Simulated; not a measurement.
# W3N: which structure is lowest, part 3 of 4

2 trial structures of W3N are relaxed, then compared.

DFT PBE, scalar-relativistic, plane waves, PAW.

## 8. Coarse relaxation (candidate B)

input.yaml reads:

```yaml
crystal:
  lattice:
    - [3.7761535285, 0.0, 0.0]
    - [0.0, 3.7761535285, 0.0]
    - [0.0, 0.0, 3.7761535285]
  atoms:
    - { symbol: W, position: [0.0, 0.5, 0.5] }
    - { symbol: W, position: [0.5, 0.0, 0.5] }
    - { symbol: W, position: [0.5, 0.5, 0.0] }
    - { symbol: "N", position: [0.0, 0.0, 0.0] }
basis:
  ecutwfc: 420
kpoints:
  mp_grid: { grid: [4, 4, 4] }
hamiltonian:
  xc: pbe
scf:
  occupations: { method: gaussian, width: 0.1 }
  lower_state_search: "off"
output:
  forces: true
  stress: true
  eigenvalues: true
relax:
  adjacent_minimum: "off"
  f_tol: 0.04
  max_steps: 70
  cell: { stress_tol: 0.4 }
```

Run with:

```
$ dft run input.yaml --threads 1 --pin off --max-ram 2560MiB --backend cpu --events-out ev --progress --plain --runs-dir out
```

Standard output:

```text
Warning: RAYON_NUM_THREADS=1 ignored (pool sized by the plan → 1); use --threads N
Engine: dft, x86_64-unknown-linux-gnu
Pseudopotentials: kind: paw
Pseudopotential: W, paw, valence charge 14, recommended cutoff 420 eV (normal), W.paw
Pseudopotential: N, paw, valence charge 5, recommended cutoff 420 eV (normal), N.paw
Functional definition: PBE
  parameter kappa = 0.804
  parameter beta = 0.06672455060314922
  exchange = pbe_x(kappa = kappa, mu = beta*pi^2/3)
  correlation = pbe_c(beta = beta)
Crystal: 4 atoms, lattice volume = 53.845 Å³
Basis set: ecut = 420 eV, 1021 PW (Γ), exchange–correlation on 54×54×54 points (8 copies of the dense FFT grid, shifted against one another)
Bands: 29, of which v1, the nominal top of the filled ones, is band 24 counted from 1 (23 counted from 0)
Symmetry: 48 space group operations
Space group: Pm-3m (ITA 221), of the structure as read, at distance tolerance 3.8e-5 Å
k-points: 10 of 64
Non-local potential: W, projectors of the file, l = 0: 3, l = 1: 2, l = 2: 2, l = 3: 1
Non-local potential: N, projectors of the file, l = 0: 2, l = 1: 2, l = 2: 1
PAW form: soft (Blöchl's): semilocal exchange-correlation on the pseudo side does not see the compensation charge
PAW one-centre angular grid: W, 590 points (default); XC on 64 Gauss nodes
PAW one-centre angular grid: N, 110 points (default); XC on 64 Gauss nodes
Initial density: superposition of atomic densities (neutral atoms: chi_scale 0, normalization atom), corrected by the library's trained network
Initial wavefunctions: pseudopotential atomic-orbital guess
Functional: x = pbe(κ = 0.804, μ = 0.2195149727645171), c = pbe(β = 0.06672455060314922)
SCF iter   1: F=—  HF=-31532.707080 eV  |F-HF|=—  |Δ(HF+E_count)|=         —  Δρ=1.79e-2  dr2=2.92e-1  ethr=1.77e-3  ⟨swp⟩=4.8  Hψ=1155  notcnv=0
preconditioner: auto → Resta (q_TF=auto, 2.667 Å⁻¹)  ε∞=15.5  [insulator: Δε(μ)=0.172 eV  Ē_g=6.374 eV  σ=0.100 eV  W_gap=0.70  n_scr=18 (ndim 8)  ℏωp=24.3 eV  f_vac=0.000  D(μ)=2.59/eV (n_scr^D=26)  ε∞_Penn≈15.5]
SCF iter   2: F=—  HF=-31532.670244 eV  |F-HF|=—  |Δ(HF+E_count)|=   3.68e-2  Δρ=9.04e-3  dr2=7.49e-2  ethr=6.20e-4  ⟨swp⟩=1.1  Hψ=371  notcnv=0  defer=1
preconditioner: auto → Kerker (q_TF=auto, 2.667 Å⁻¹)  [metal: Δε(μ)=0.094 eV  Ē_g=6.346 eV  σ=0.100 eV  W_gap=0.49  n_scr=18 (ndim 8)  ℏωp=24.3 eV  f_vac=0.000  D(μ)=3.10/eV (n_scr^D=26)]
SCF iter   3: F=—  HF=-31532.656719 eV  |F-HF|=—  |Δ(HF+E_count)|=   1.35e-2  Δρ=1.60e-3  dr2=9.27e-4  ethr=1.59e-4  ⟨swp⟩=2.0  Hψ=361  notcnv=0  defer=1
SCF iter   4: F=—  HF=-31532.656553 eV  |F-HF|=—  |Δ(HF+E_count)|=   1.67e-4  Δρ=2.85e-4  dr2=5.32e-5  ethr=1.97e-6  ⟨swp⟩=2.0  Hψ=371  notcnv=0  defer=1
SCF iter   5: F=—  HF=-31532.656579 eV  |F-HF|=—  |Δ(HF+E_count)|=   2.65e-5  Δρ=5.73e-5  dr2=7.99e-7  ethr=1.13e-7  ⟨swp⟩=2.0  Hψ=367  notcnv=0  defer=3
SCF iter   6: F=-31532.656579 eV  HF=-31532.656579 eV  |F-HF|=2.19e-9  |Δ(HF+E_count)|=   3.05e-7  Δρ=6.09e-6  dr2=1.03e-8  ethr=2.13e-10  ⟨swp⟩=8.6  Hψ=1299  notcnv=0
SCF 1 converged in 6 iterations: F = -31532.656579 eV  dr2 = 1.03e-8
relax step   1: F+E_penalty+E_count = -31532.65657930 eV  Δ(F+E_penalty+E_count) = +0.000e0 eV  max|allowed force component| = 1.377e-28 eV/Å  Δτ_max = 0.0000 Å  P = +19.854 GPa  Ω = 53.845 Å³  (6 SCF iters, dr2 threshold 1.00e-7 eV, accepted)
Crystal: 4 atoms, lattice volume = 62.110 Å³
Basis set: ecut = 420 eV, 1213 PW (Γ), exchange–correlation on 54×54×54 points (8 copies of the dense FFT grid, shifted against one another)
Initial density: handed on by an earlier stage of this run
Initial wavefunctions: those handed on with the density
iter 1 solved again at ethr=5.83e-4 eV; its pass at ethr=3.10e-3 eV (dr2=2.74e-1 eV) is discarded
SCF iter   1: F=—  HF=-31532.722035 eV  |F-HF|=—  |Δ(HF+E_count)|=         —  Δρ=1.28e-2  dr2=2.73e-1  ethr=5.83e-4  ⟨swp⟩=1.0  Hψ=1651  notcnv=0
preconditioner: auto → Kerker (q_TF=auto, 2.604 Å⁻¹)  [metal: Δε(μ)=0.030 eV  Ē_g=5.587 eV  σ=0.100 eV  W_gap=0.17  n_scr=18 (ndim 8)  ℏωp=22.6 eV  f_vac=0.000  D(μ)=1.84/eV (n_scr^D=18)]
SCF iter   2: F=—  HF=-31532.688127 eV  |F-HF|=—  |Δ(HF+E_count)|=   3.39e-2  Δρ=7.56e-3  dr2=1.02e-1  ethr=5.80e-4  ⟨swp⟩=1.0  Hψ=290  notcnv=0
SCF iter   3: F=—  HF=-31532.662371 eV  |F-HF|=—  |Δ(HF+E_count)|=   2.58e-2  Δρ=1.48e-3  dr2=2.49e-3  ethr=2.18e-4  ⟨swp⟩=2.0  Hψ=364  notcnv=0
SCF iter   4: F=—  HF=-31532.661727 eV  |F-HF|=—  |Δ(HF+E_count)|=   6.43e-4  Δρ=3.81e-4  dr2=6.02e-5  ethr=5.31e-6  ⟨swp⟩=2.2  Hψ=448  notcnv=0
SCF iter   5: F=—  HF=-31532.661684 eV  |F-HF|=—  |Δ(HF+E_count)|=   4.38e-5  Δρ=6.17e-5  dr2=1.41e-6  ethr=1.28e-7  ⟨swp⟩=2.3  Hψ=380  notcnv=0
SCF iter   6: F=-31532.661684 eV  HF=-31532.661684 eV  |F-HF|=3.56e-9  |Δ(HF+E_count)|=   4.47e-7  Δρ=1.04e-5  dr2=4.30e-8  ethr=8.51e-10  ⟨swp⟩=6.4  Hψ=1218  notcnv=0
SCF 2 converged in 6 iterations: F = -31532.661684 eV  dr2 = 4.30e-8
relax step   2: F+E_penalty+E_count = -31532.66168407 eV  Δ(F+E_penalty+E_count) = -5.105e-3 eV  max|allowed force component| = 3.118e-30 eV/Å  Δτ_max = 0.0000 Å  P = -15.514 GPa  Ω = 62.110 Å³  energy of the carried Pulay correction = -1.025e-2 eV  (6 SCF iters, dr2 threshold 4.00e-7 eV, accepted)
Crystal: 4 atoms, lattice volume = 58.193 Å³
Basis set: ecut = 420 eV, 1141 PW (Γ), exchange–correlation on 54×54×54 points (8 copies of the dense FFT grid, shifted against one another)
iter 1 solved again at ethr=8.87e-5 eV; its pass at ethr=3.10e-3 eV (dr2=4.17e-2 eV) is discarded
SCF iter   1: F=—  HF=-31532.891223 eV  |F-HF|=—  |Δ(HF+E_count)|=         —  Δρ=5.30e-3  dr2=4.14e-2  ethr=8.87e-5  ⟨swp⟩=1.0  Hψ=1485  notcnv=0
preconditioner: auto → Kerker (q_TF=auto, 2.633 Å⁻¹)  [metal: Δε(μ)=0.065 eV  Ē_g=5.863 eV  σ=0.100 eV  W_gap=0.34  n_scr=18 (ndim 8)  ℏωp=23.3 eV  f_vac=0.000  D(μ)=3.33/eV (n_scr^D=26)]
SCF iter   2: F=—  HF=-31532.886313 eV  |F-HF|=—  |Δ(HF+E_count)|=   4.91e-3  Δρ=2.89e-3  dr2=1.34e-2  ethr=8.81e-5  ⟨swp⟩=1.1  Hψ=291  notcnv=0
SCF iter   3: F=—  HF=-31532.883418 eV  |F-HF|=—  |Δ(HF+E_count)|=   2.89e-3  Δρ=6.05e-4  dr2=3.40e-4  ethr=2.85e-5  ⟨swp⟩=2.0  Hψ=367  notcnv=0
SCF iter   4: F=—  HF=-31532.883352 eV  |F-HF|=—  |Δ(HF+E_count)|=   6.61e-5  Δρ=1.18e-4  dr2=4.04e-6  ethr=7.23e-7  ⟨swp⟩=2.0  Hψ=390  notcnv=0
iter 5 did not close the SCF: its close was put off for the readings that it lacked (scf_convergence_deferred on its scf_iter line)
SCF iter   5: F=-31532.883353 eV  HF=-31532.883353 eV  |F-HF|=2.77e-8  |Δ(HF+E_count)|=   1.15e-6  Δρ=1.49e-5  dr2=6.29e-8  ethr=8.59e-9  ⟨swp⟩=2.8  Hψ=461  notcnv=0
SCF iter   6: F=-31532.883353 eV  HF=-31532.883353 eV  |F-HF|=4.73e-11  |Δ(HF+E_count)|=   3.28e-8  Δρ=2.12e-6  dr2=1.54e-9  ethr=1.34e-10  ⟨swp⟩=2.3  Hψ=928  notcnv=0
SCF 3 converged in 6 iterations: F = -31532.883353 eV  dr2 = 1.54e-9
relax step   3: F+E_penalty+E_count = -31532.88335312 eV  Δ(F+E_penalty+E_count) = -2.217e-1 eV  max|allowed force component| = 1.026e-29 eV/Å  Δτ_max = 0.0000 Å  P = -1.509 GPa  Ω = 58.193 Å³  energy of the carried Pulay correction = -5.578e-3 eV  (6 SCF iters, dr2 threshold 4.00e-7 eV, accepted)
Crystal: 4 atoms, lattice volume = 57.800 Å³
iter 1 solved again at ethr=1.23e-6 eV; its pass at ethr=3.10e-3 eV (dr2=5.80e-4 eV) is discarded
SCF iter   1: F=—  HF=-31532.885630 eV  |F-HF|=—  |Δ(HF+E_count)|=         —  Δρ=6.00e-4  dr2=5.34e-4  ethr=1.23e-6  ⟨swp⟩=2.1  Hψ=1377  notcnv=0
preconditioner: auto → Kerker (q_TF=auto, 2.636 Å⁻¹)  [metal: Δε(μ)=0.077 eV  Ē_g=5.918 eV  σ=0.100 eV  W_gap=0.37  n_scr=18 (ndim 8)  ℏωp=23.4 eV  f_vac=0.000  D(μ)=2.85/eV (n_scr^D=26)]
SCF iter   2: F=—  HF=-31532.885562 eV  |F-HF|=—  |Δ(HF+E_count)|=   6.78e-5  Δρ=3.37e-4  dr2=1.80e-4  ethr=1.14e-6  ⟨swp⟩=1.0  Hψ=290  notcnv=0
SCF iter   3: F=—  HF=-31532.885529 eV  |F-HF|=—  |Δ(HF+E_count)|=   3.25e-5  Δρ=6.83e-5  dr2=4.98e-6  ethr=3.83e-7  ⟨swp⟩=2.0  Hψ=364  notcnv=0
iter 4 did not close the SCF: its close was put off for the readings that it lacked (scf_convergence_deferred on its scf_iter line)
SCF iter   4: F=-31532.885528 eV  HF=-31532.885528 eV  |F-HF|=8.55e-9  |Δ(HF+E_count)|=   1.38e-6  Δρ=1.78e-5  dr2=1.01e-7  ethr=1.06e-8  ⟨swp⟩=2.1  Hψ=368  notcnv=0
iter 5 did not close the SCF: its close was put off for the readings that it lacked (scf_convergence_deferred on its scf_iter line)
SCF iter   5: F=-31532.885528 eV  HF=-31532.885528 eV  |F-HF|=2.26e-10  |Δ(HF+E_count)|=   4.98e-9  Δρ=2.62e-6  dr2=2.20e-9  ethr=2.14e-10  ⟨swp⟩=2.0  Hψ=394  notcnv=0
SCF iter   6: F=-31532.885528 eV  HF=-31532.885528 eV  |F-HF|=6.91e-11  |Δ(HF+E_count)|=  4.91e-10  Δρ=4.62e-7  dr2=1.23e-10  ethr=4.68e-12  ⟨swp⟩=1.2  Hψ=886  notcnv=0
SCF 4 converged in 6 iterations: F = -31532.885528 eV  dr2 = 1.23e-10
relax step   4: F+E_penalty+E_count = -31532.88552784 eV  Δ(F+E_penalty+E_count) = -2.175e-3 eV  max|allowed force component| = 6.557e-30 eV/Å  Δτ_max = 0.0000 Å  P = +0.140 GPa  Ω = 57.800 Å³  energy of the carried Pulay correction = -5.092e-3 eV  (6 SCF iters, dr2 threshold 4.00e-7 eV, accepted)
Initial wavefunctions: pseudopotential atomic-orbital guess (no wavefunctions were taken with the density)
iter 1 solved again at ethr=4.28e-8 eV; its pass at ethr=3.10e-3 eV (dr2=2.01e-5 eV) is discarded
SCF iter   1: F=—  HF=-31532.891950 eV  |F-HF|=—  |Δ(HF+E_count)|=         —  Δρ=4.03e-4  dr2=1.48e-5  ethr=4.28e-8  ⟨swp⟩=3.4  Hψ=1901  notcnv=0
preconditioner: auto → Kerker (q_TF=auto, 2.636 Å⁻¹)  [metal: Δε(μ)=0.077 eV  Ē_g=5.920 eV  σ=0.100 eV  W_gap=0.37  n_scr=18 (ndim 8)  ℏωp=23.4 eV  f_vac=0.000  D(μ)=2.76/eV (n_scr^D=26)]
SCF iter   2: F=—  HF=-31532.892027 eV  |F-HF|=—  |Δ(HF+E_count)|=   7.65e-5  Δρ=2.04e-4  dr2=2.59e-6  ethr=3.15e-8  ⟨swp⟩=2.0  Hψ=380  notcnv=0
SCF iter   3: F=—  HF=-31532.892049 eV  |F-HF|=—  |Δ(HF+E_count)|=   2.21e-5  Δρ=2.37e-5  dr2=5.36e-8  ethr=5.51e-9  ⟨swp⟩=2.0  Hψ=396  notcnv=0
iter 4 did not close the SCF: its close was put off for the readings that it lacked (scf_convergence_deferred on its scf_iter line)
SCF iter   4: F=-31532.892049 eV  HF=-31532.892049 eV  |F-HF|=5.09e-11  |Δ(HF+E_count)|=   2.16e-7  Δρ=1.65e-6  dr2=9.16e-10  ethr=1.14e-10  ⟨swp⟩=2.1  Hψ=416  notcnv=0
iter 5 did not close the SCF: its close was put off for the readings that it lacked (scf_convergence_deferred on its scf_iter line)
SCF iter   5: F=-31532.892049 eV  HF=-31532.892049 eV  |F-HF|=3.27e-11  |Δ(HF+E_count)|=  2.18e-10  Δρ=2.35e-7  dr2=4.43e-11  ethr=1.95e-12  ⟨swp⟩=2.3  Hψ=410  notcnv=0
SCF iter   6: F=-31532.892049 eV  HF=-31532.892049 eV  |F-HF|=2.91e-11  |Δ(HF+E_count)|=  7.28e-12  Δρ=4.55e-8  dr2=8.33e-13  ethr=1.00e-12  ⟨swp⟩=2.0  Hψ=678  notcnv=0
SCF 5 converged in 6 iterations: F = -31532.892049 eV  dr2 = 8.33e-13
relax step   5: F+E_penalty+E_count = -31532.89204906 eV  Δ(F+E_penalty+E_count) = -6.521e-3 eV  max|allowed force component| = 6.245e-30 eV/Å  Δτ_max = 0.0000 Å  P = +0.256 GPa  Ω = 57.800 Å³  stress off target by 2.56e-1 GPa  SCF on the basis re-selected at this cell (its energy is not comparable with the rows above)  (6 SCF iters)
basis re-selected at this cell: Δ(F+E_penalty+E_count) = -6.521e-3 eV, ΔP = +0.116 GPa vs the last step (what re-selecting the basis moved, of the pressure what is left beyond the Pulay correction that the steps carried, after the strain that the cell walked since its last selection, with what the two solves' SCF thresholds leave and, on support functions, any second-order correction that the steps lacked; it is no measure of the basis error at this ecutwfc). This SCF's stress stands 2.56e-1 GPa from its target on what of the cell is left free (relax.cell.stress_tol is 4.00e-1 GPa) and its largest allowed force component is 6.25e-30 eV/Å (relax.f_tol is 4.00e-2 eV/Å): within both
SCF converged after 6 iterations
Free energy (F): -31532.892049 eV
Harris-Foulkes:  -31532.892049 eV  (|F-HF|=2.91e-11)
Internal energy: -31532.878242 eV  (E = F + TS)
E sigma→0 (E₀):  -31532.885145 eV
Entropy (-TS):   -0.013807 eV (-3.452 meV/atom)
Fermi energy:    19.721021 eV
--- Per-component energies (eV) ---
  E_band       = -306.081671
  E_kinetic    = 1470.101981
  E_local      = -2182.311420  (includes V_loc(G=0)·N_el)
  E_nonlocal   = 53.580211
  E_hartree    = 766.583631
  E_xc         = -857.253817
  E_vxc        = -788.026221  (∫ρ·V_xc dr)
  E_paw        = -25813.575570  (= ΣΔE_a)
  E_vpaw       = -392.593413  (= ΣTr[D̂ρ^β])
  E_aug_tail   = -0.000085  (compensation charges beyond the density's cutoff)
  E_ewald      = -4970.003174
  E_smearing   = -0.013807  (= −TS)
  E_closure    = -0.000000  (closes the sum)
  Σ components = -31532.892049   (vs F -31532.892049, Δ=0.00e0)
--- Forces (eV/Å), atoms counted from 1 ---
  atom   1  W      0.00000000     0.00000000    -0.00000000
  atom   2  W     -0.00000000     0.00000000    -0.00000000
  atom   3  W     -0.00000000    -0.00000000    -0.00000000
  atom   4  N     -0.00000000     0.00000000     0.00000000
  max |Σ_I F_I| component: 1.29e-29 eV/Å
--- Stress (GPa, compression-positive) ---
        0.255621       0.000000       0.000000
        0.000000       0.255621      -0.000000
        0.000000      -0.000000       0.255621
  P = ⅓ Tr σ = 0.2556 GPa (2.556 kbar)
--- Band table (eV; the first three rows and the last of 10) ---
  k-point 0: bands = ["-54.4381", "-54.2550", "-54.2550", "-19.2049", "-19.2049", "-19.2049", "-18.5014", "-18.5014", "-18.5014", "-18.0752", "-18.0752", "-18.0752", "4.7911", "11.6929", "15.3039", "15.3039", "15.3039", "15.3395", "15.3395", "16.5710", "16.5710", "16.5710", "16.7133", "20.9595", "20.9595", "20.9595", "23.3318", "23.3318", "25.0763"]
  k-point 1: bands = ["-54.4149", "-54.2783", "-54.2547", "-19.1172", "-19.1172", "-19.0618", "-18.5372", "-18.5372", "-18.5139", "-18.2620", "-18.1376", "-18.1376", "5.0761", "12.2485", "14.0270", "15.1970", "15.1970", "15.5600", "16.2412", "16.6923", "17.0589", "17.0589", "18.9281", "20.3122", "21.7437", "21.7713", "21.7713", "22.4159", "22.4159"]
  k-point 2: bands = ["-54.3772", "-54.3161", "-54.2545", "-18.9970", "-18.9970", "-18.7352", "-18.6321", "-18.6088", "-18.6088", "-18.5263", "-18.1970", "-18.1970", "5.3942", "12.1245", "14.3525", "15.0011", "15.0011", "15.8779", "17.7548", "18.3740", "18.5769", "18.5769", "18.5788", "19.6449", "19.7225", "19.7225", "19.8022", "21.2167", "22.6257"]
  k-point 9: bands = ["-54.3151", "-54.3151", "-54.3151", "-19.5954", "-19.1062", "-19.1062", "-19.1062", "-18.1210", "-18.1210", "-18.1210", "-18.1044", "-18.1044", "5.3039", "14.3015", "14.3015", "14.3015", "15.6908", "15.6908", "15.6908", "17.9747", "18.3537", "18.3537", "18.3537", "20.4821", "20.4866", "20.4866", "20.4866", "22.1038", "22.1038"]
--- Relaxed structure (4 steps of the walk, 4 accepted, 1 SCFs on fresh bases) ---
  F+E_penalty+E_count = -31532.89204906 eV   max|allowed force component| = 6.245e-30 eV/Å   (the final SCF, on the basis selected at the relaxed cell)
  cell:  # Å, volume = 57.7997 Å³
    - [3.866414930505381, 2.5679065925163146e-33, -1.9259299443872356e-34]
    - [1.0271626370065257e-33, 3.866414930505381, 0.0]
    - [7.0617431294198645e-34, 0.0, 3.866414930505381]
  atoms:
    - { symbol: W, position: [-1.9550930325688306e-34, 0.5, 0.5] }
    - { symbol: W, position: [0.5, 1.4450687632037344e-34, 0.5] }
    - { symbol: W, position: [0.5, 0.5, -1.2750606734152134e-34] }
    - { symbol: N, position: [4.505214379394933e-34, -3.9951901100339556e-34, 1.1050525836267902e-34] }
```

Run time: 3.1 s. Hardware: 1 thread of Intel Xeon 6975P-C (Granite Rapids), shared host; peak memory 0.33 GiB.

The steps of the relaxation:

| step | E - E(step 1) (eV/cell) | largest force component (eV/Å) | pressure (GPa) | volume (Å³) |
| --- | --- | --- | --- | --- |
| 1 | 0.0000 | 0.0000 | 19.85 | 53.85 |
| 2 | -0.0051 | 0.0000 | -15.51 | 62.11 |
| 3 | -0.2268 | 0.0000 | -1.51 | 58.19 |
| 4 | -0.2289 | 0.0000 | 0.14 | 57.80 |
| 5 | -0.2355 | 0.0000 | 0.26 | 57.80 |

Step 1 is the start. Step 5 repeats the geometry before it on a plane-wave basis chosen anew for that cell, so its energy need not be comparable with the rows above.

|  | before | after | change |
| --- | --- | --- | --- |
| a (Å) | 3.776 | 3.866 | +2.4 % |
| b (Å) | 3.776 | 3.866 | +2.4 % |
| c (Å) | 3.776 | 3.866 | +2.4 % |
| volume (Å³/atom) | 13.46 | 14.45 | +7.3 % |
| shortest distance (Å) | 2.670 | 2.734 | +2.4 % |
| space group (0.01 Å) | Pm-3m | Pm-3m | same |

The run keeps the 48 symmetry operations of the start, so it could not have lowered the symmetry.

[end of part 3 of 4]
